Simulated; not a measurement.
This script makes vertical energies of changing the electron count of C₂H₇OSb, SMILES C[CH2][SbH][OH] with the Python package of the program (0.2.0).

`ip_c2h7osb.py`:
```python
"""Removing and adding an electron on C2H7OSb at fixed geometry."""

import dft as az

BASIS_SET = "def2-SVPD"
XC = "R2SCAN0"


def single_point(molecule, charge=0, unpaired=0):
    calc = (
        molecule.calculation()
        .basis(gaussian=BASIS_SET)
        .functional(XC)
    )
    if charge:
        calc = calc.charge(charge)
    if unpaired:
        calc = calc.spin("collinear", total=unpaired)
    report = calc.run(threads=1).report
    if report["published_state_doubts"]:
        print("  doubts:", report["published_state_doubts"])
    return report["free_energy_ev"]


def main() -> None:
    geometry_ang = [
        ("C", (-0.6116, 1.3779, 0.4389)),
        ("C", (-0.4743, -0.0792, 0.2646)),
        ("Sb", (1.5572, -0.519, -0.2525)),
        ("O", (1.1863, -2.4038, -0.7746)),
        ("H", (-0.4047, 1.934, -0.5392)),
        ("H", (-1.7177, 1.6566, 0.6846)),
        ("H", (0.0225, 1.8046, 1.2426)),
        ("H", (-1.0929, -0.4357, -0.5503)),
        ("H", (-0.7256, -0.575, 1.2563)),
        ("H", (1.3664, 0.0676, -1.8593)),
        ("H", (0.9598, -2.8851, 0.1095)),
    ]
    c2h7osb = az.Crystal.molecule()
    for symbol, xyz in geometry_ang:
        c2h7osb = c2h7osb.atom(symbol, xyz)

    # delta-SCF style differences, no relaxation
    parent = single_point(c2h7osb, 0, 0)
    cation = single_point(c2h7osb, 1, 1)
    print(f"E(N)   = {parent:.5f} eV")
    print(f"E(N-1) = {cation:.5f} eV  (1 unpaired)")
    print(f"vertical ionisation energy {cation - parent:.3f} eV")
    anion = single_point(c2h7osb, -1, 1)
    print(f"E(N+1) = {anion:.5f} eV  (1 unpaired)")
    print(f"vertical electron affinity {parent - anion:.3f} eV" + ("" if anion < parent else " (unbound in this basis)"))
    print(f"fundamental gap IP - EA = {cation + anion - 2 * parent:.3f} eV")


if __name__ == "__main__":
    main()
```

What does it cost to change the electron count at this fixed geometry?

At this unrelaxed geometry removing an electron costs 8.75 eV and an added one is unbound in this basis (by 0.60 eV).

What the script printed:

```console
$ python ip_c2h7osb.py
E(N)   = -10768.11968 eV
E(N-1) = -10759.36944 eV  (1 unpaired)
vertical ionisation energy 8.750 eV
E(N+1) = -10767.52187 eV  (1 unpaired)
vertical electron affinity -0.598 eV (unbound in this basis)
fundamental gap IP - EA = 9.348 eV
```

Total energies depend on the basis set; only differences at equal settings carry meaning. The geometry is a force-field or estimated start, not a minimum of this method, and the basis set is short of its limit. All parts are taken at fixed geometry, without zero-point energy. At an unrelaxed start these energies can be a whole eV from those at the minimum, and a small affinity can change sign. def2 sets replace the cores of elements past krypton by effective core potentials. A negative electron affinity means that the anion is unbound here; its size hangs on the basis and tends to about zero as the basis grows, and so does its part in any gap built on it. Run time: 76 s on 1 thread of Arm Neoverse V2, with other jobs on the host, peak memory 0.57 GiB.
